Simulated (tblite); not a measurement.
**SnHBrCl2O (SMILES [OH][Sn]([Cl])([Cl])[Br]): levels of theory compared**

We compute a comparison of 3 runs (GFN2-xTB, GFN1-xTB) of SnHBrCl2O. The job is set up through a Python script.

The results are computed with tblite 0.8.0.

3 further runs of the same task are left out: 3 set aside as unsound or not needed.

### Step 1. The system as given

SnHBrCl2O has 6 atoms, charge 0, and is taken as a singlet. As SMILES, `[OH][Sn]([Cl])([Cl])[Br]`. Geometry: relaxed at PBE0-D4/def2-TZVP. This is one conformer, not always the lowest.

Bond lengths: O1–Sn2 1.934 Å, Sn2–Cl3 2.284 Å, Sn2–Cl4 2.299 Å, Sn2–Br5 2.444 Å, O1–H6 0.962 Å. Angles: O1–Sn2–Cl3 105.8°, O1–Sn2–Cl4 110.1°, O1–Sn2–Br5 111.2°, Cl3–Sn2–Cl4 109.9°, Cl3–Sn2–Br5 111.2°, Cl4–Sn2–Br5 108.8°, Sn2–O1–H6 113.1°.

### Step 2. A calculation of the kind “dissociation” at GFN2-xTB (run 1)

Input file molecule.sdf:

```

     RDKit          3D

  6  5  0  0  0  0  0  0  0  0999 V2000
   -0.6477    0.3848    1.4148 O   0  0  0  0  0  0  0  0  0  0  0  0
    0.2474   -0.1952   -0.1982 Sn  0  0  0  0  0  4  0  0  0  0  0  0
    2.0122   -1.4687    0.4946 Cl  0  0  0  0  0  0  0  0  0  0  0  0
   -1.1782   -1.4664   -1.4775 Cl  0  0  0  0  0  0  0  0  0  0  0  0
    1.0029    1.7145   -1.5232 Br  0  0  0  0  0  0  0  0  0  0  0  0
   -1.3945    0.9671    1.2435 H   0  0  0  0  0  0  0  0  0  0  0  0
  2  1  1  0
  3  2  1  0
  4  2  1  0
  5  2  1  0
  6  1  1  0
M  END
$$$$
```

Input file calc.py:

```python
import json
import numpy as np
from tblite.interface import Calculator
from rdkit import Chem

mol = Chem.MolFromMolFile("molecule.sdf", removeHs=False, sanitize=False)
symbols = [a.GetSymbol() for a in mol.GetAtoms()]
numbers = np.array([a.GetAtomicNum() for a in mol.GetAtoms()])
positions = mol.GetConformer().GetPositions() / 0.529177210903

def run(atoms, charge, uhf):
    calculator = Calculator("GFN2-xTB", numbers[atoms], positions[atoms], charge=charge, uhf=uhf)
    calculator.set("verbosity", 0)
    return calculator.singlepoint()

result = run(list(range(len(numbers))), 0, 0)
a, b = [0, 1, 2, 4, 5], [3]  # atoms on either side of the bond
channels = [[0, 1, 0, 1], [1, 0, -1, 0], [-1, 0, 1, 0]]  # charge and unpaired electrons of a, then of b
print(f"whole molecule: E = {result.get('energy'):.8f} Eh")
print("fragment a:", " ".join(symbols[i] for i in a), "  fragment b:", " ".join(symbols[i] for i in b))
de = []
for qa, na, qb, nb in channels:
    ea, eb = run(a, qa, na).get("energy"), run(b, qb, nb).get("energy")
    de.append(float(ea + eb - result.get("energy")))
    print(f"a({qa:+d}, {na}) + b({qb:+d}, {nb}): E(a) = {ea:.6f}, E(b) = {eb:.6f} Eh, snapping energy {de[-1] * 627.5095:.3f} kcal/mol")
out = {k: np.asarray(result.get(k)).tolist() for k in ("energy", "gradient", "charges", "dipole", "orbital-energies", "orbital-occupations")}
out.update(symbols=symbols, positions=(positions * 0.529177210903).tolist(), snap=de)
json.dump(out, open("results.json", "w"))
```

Command:

```bash
$ python calc.py
```

Log:

```text
whole molecule: E = -19.98674179 Eh
fragment a: O Sn Cl Br H   fragment b: Cl
a(+0, 1) + b(+0, 1): E(a) = -15.406451, E(b) = -4.482525 Eh, snapping energy 61.349 kcal/mol
a(+1, 0) + b(-1, 0): E(a) = -14.900880, E(b) = -4.785134 Eh, snapping energy 188.710 kcal/mol
a(-1, 0) + b(+1, 0): E(a) = -15.706148, E(b) = -3.807409 Eh, snapping energy 296.928 kcal/mol
```

Wall time 0.56 s (1 thread of Intel Xeon at 2.50GHz (Skylake/Cascade Lake), shared host); peak memory 0.069 GiB.

### Step 3. A calculation of the kind “dissociation” at GFN1-xTB (run 2)

Input file molecule.xyz:

```xyz
6

O     -0.647700     0.384800     1.414800
Sn     0.247400    -0.195200    -0.198200
Cl     2.012200    -1.468700     0.494600
Cl    -1.178200    -1.466400    -1.477500
Br     1.002900     1.714500    -1.523200
H     -1.394500     0.967100     1.243500
```

Input file job.py:

```python
import json
import numpy as np
from tblite.interface import Calculator
from tblite.interface import symbols_to_numbers

symbols = list(map(str, np.loadtxt("molecule.xyz", skiprows=2, usecols=0, dtype=str, ndmin=1)))
numbers = np.array(symbols_to_numbers(symbols))
positions = np.loadtxt("molecule.xyz", skiprows=2, usecols=(1, 2, 3), ndmin=2) / 0.52917721

def run(atoms, charge, uhf):
    calc = Calculator("GFN1-xTB", numbers[atoms], positions[atoms], charge=charge, uhf=uhf)
    calc.set("verbosity", 0)
    calc.add("spin-polarization", 1.0)
    return calc.singlepoint()

res = run(list(range(len(numbers))), 0, 0)
a, b = [1, 2, 3, 4], [0, 5]  # atoms on either side of the bond
channels = [[0, 1, 0, 1], [1, 0, -1, 0], [-1, 0, 1, 0]]  # charge and unpaired electrons of a, then of b
print(f"whole molecule: E = {res.get('energy'):.8f} Eh")
print("fragment a:", " ".join(symbols[i] for i in a), "  fragment b:", " ".join(symbols[i] for i in b))
de = []
for qa, na, qb, nb in channels:
    ea, eb = run(a, qa, na).get("energy"), run(b, qb, nb).get("energy")
    de.append(float(ea + eb - res.get("energy")))
    print(f"a({qa:+d}, {na}) + b({qb:+d}, {nb}): E(a) = {ea:.6f}, E(b) = {eb:.6f} Eh, snapping energy {de[-1] * 627.5095:.3f} kcal/mol")
out = {k: np.asarray(res.get(k)).tolist() for k in ("energy", "gradient", "charges", "dipole", "orbital-energies", "orbital-occupations")}
out.update(symbols=symbols, positions=(positions * 0.529177210903).tolist(), snap=de)
json.dump(out, open("results.json", "w"))
```

Command:

```bash
$ python job.py
```

Log:

```text
whole molecule: E = -20.20722063 Eh
fragment a: Sn Cl Cl Br   fragment b: O H
a(+0, 1) + b(+0, 1): E(a) = -14.965435, E(b) = -5.083303 Eh, snapping energy 99.449 kcal/mol
a(+1, 0) + b(-1, 0): E(a) = -14.455891, E(b) = -5.361012 Eh, snapping energy 244.928 kcal/mol
a(-1, 0) + b(+1, 0): E(a) = -15.271597, E(b) = -4.222674 Eh, snapping energy 447.383 kcal/mol
```

Wall time 0.8 s (1 thread of Intel Xeon at 2.50GHz (Skylake/Cascade Lake), shared host); peak memory 0.07 GiB.

### Step 4. A calculation of the kind “dissociation” at GFN1-xTB (ALPB acetone) (run 3)

Input file input.xyz:

```xyz
6

O     -0.647700     0.384800     1.414800
Sn     0.247400    -0.195200    -0.198200
Cl     2.012200    -1.468700     0.494600
Cl    -1.178200    -1.466400    -1.477500
Br     1.002900     1.714500    -1.523200
H     -1.394500     0.967100     1.243500
```

Input file script.py:

```python
"""GFN1-xTB bond snapping energies"""
import json
import numpy as np
from tblite.interface import Calculator
from tblite.interface import symbols_to_numbers

symbols = list(map(str, np.loadtxt("input.xyz", skiprows=2, usecols=0, dtype=str, ndmin=1)))
numbers = np.array(symbols_to_numbers(symbols))
positions = np.loadtxt("input.xyz", skiprows=2, usecols=(1, 2, 3), ndmin=2) / 0.5291772

def run(atoms, charge, uhf):
    xtb = Calculator("GFN1-xTB", numbers[atoms], positions[atoms], charge=charge, uhf=uhf)
    xtb.set("verbosity", 0)
    xtb.add("alpb-solvation", "acetone")
    return xtb.singlepoint()

wfn = run(list(range(len(numbers))), 0, 0)
a, b = [0, 1, 2, 4, 5], [3]  # atoms on either side of the bond
channels = [[0, 1, 0, 1], [1, 0, -1, 0], [-1, 0, 1, 0]]  # charge and unpaired electrons of a, then of b
print(f"whole molecule: E = {wfn.get('energy'):.8f} Eh")
print("fragment a:", " ".join(symbols[i] for i in a), "  fragment b:", " ".join(symbols[i] for i in b))
de = []
for qa, na, qb, nb in channels:
    ea, eb = run(a, qa, na).get("energy"), run(b, qb, nb).get("energy")
    de.append(float(ea + eb - wfn.get("energy")))
    print(f"a({qa:+d}, {na}) + b({qb:+d}, {nb}): E(a) = {ea:.6f}, E(b) = {eb:.6f} Eh, snapping energy {de[-1] * 27.211386:.3f} eV")
out = {k: np.asarray(wfn.get(k)).tolist() for k in ("energy", "gradient", "charges", "dipole", "orbital-energies", "orbital-occupations")}
out.update(symbols=symbols, positions=(positions * 0.529177210903).tolist(), snap=de)
json.dump(out, open("results.json", "w"))
```

Command:

```bash
$ python script.py
```

Log:

```text
whole molecule: E = -20.22399093 Eh
fragment a: O Sn Cl Br H   fragment b: Cl
a(+0, 1) + b(+0, 1): E(a) = -15.931216, E(b) = -4.166137 Eh, snapping energy 3.446 eV
a(+1, 0) + b(-1, 0): E(a) = -15.475358, E(b) = -4.610296 Eh, snapping energy 3.764 eV
a(-1, 0) + b(+1, 0): E(a) = -16.276399, E(b) = -3.600322 Eh, snapping energy 9.450 eV
```

Run time: 0.77 s. Hardware: 1 thread of Intel Xeon at 2.50GHz (Skylake/Cascade Lake), shared host; peak memory 0.069 GiB.

### Step 5. The series

| run | level | fragment atoms | spin polarization | energy (Eh) | dipole moment (D) | HOMO energy (eV) | LUMO energy (eV) | wall time |
| --- | --- | --- | --- | --- | --- | --- | --- | --- |
| 1 | GFN2-xTB | ((1, 2, 3, 5, 6), (4)) | – | -19.986742 | 2.55 | -12.35 | -9.71 | 0.56 s |
| 2 | GFN1-xTB | ((2, 3, 4, 5), (1, 6)) | 1 | -20.207221 | 2.08 | -12.80 | -9.56 | 0.8 s |
| 3 | GFN1-xTB (ALPB acetone) | ((1, 2, 3, 5, 6), (4)) | – | -20.223991 | 2.34 | -12.70 | -9.46 | 0.77 s |

### Step 6. Outcome

```
                       quantity         value
            run 3: total energy  -20.22399 Eh
           run 3: dipole moment        2.34 D
             run 3: HOMO energy     -12.70 eV
             run 3: LUMO energy      -9.46 eV
           run 3: HOMO–LUMO gap       3.25 eV
run 3: largest force on an atom    0.910 eV/Å
```

**Reading.** The dipole moment (its size) runs from 2.08 D (GFN1-xTB) to 2.55 D (GFN2-xTB). The HOMO–LUMO gap runs from 2.64 eV (GFN2-xTB) to 3.25 eV (GFN1-xTB). Force-field and semi-empirical energies have zeros of their own, so their totals don't compare. All runs together took 2.1 s, the longest 0.8 s.
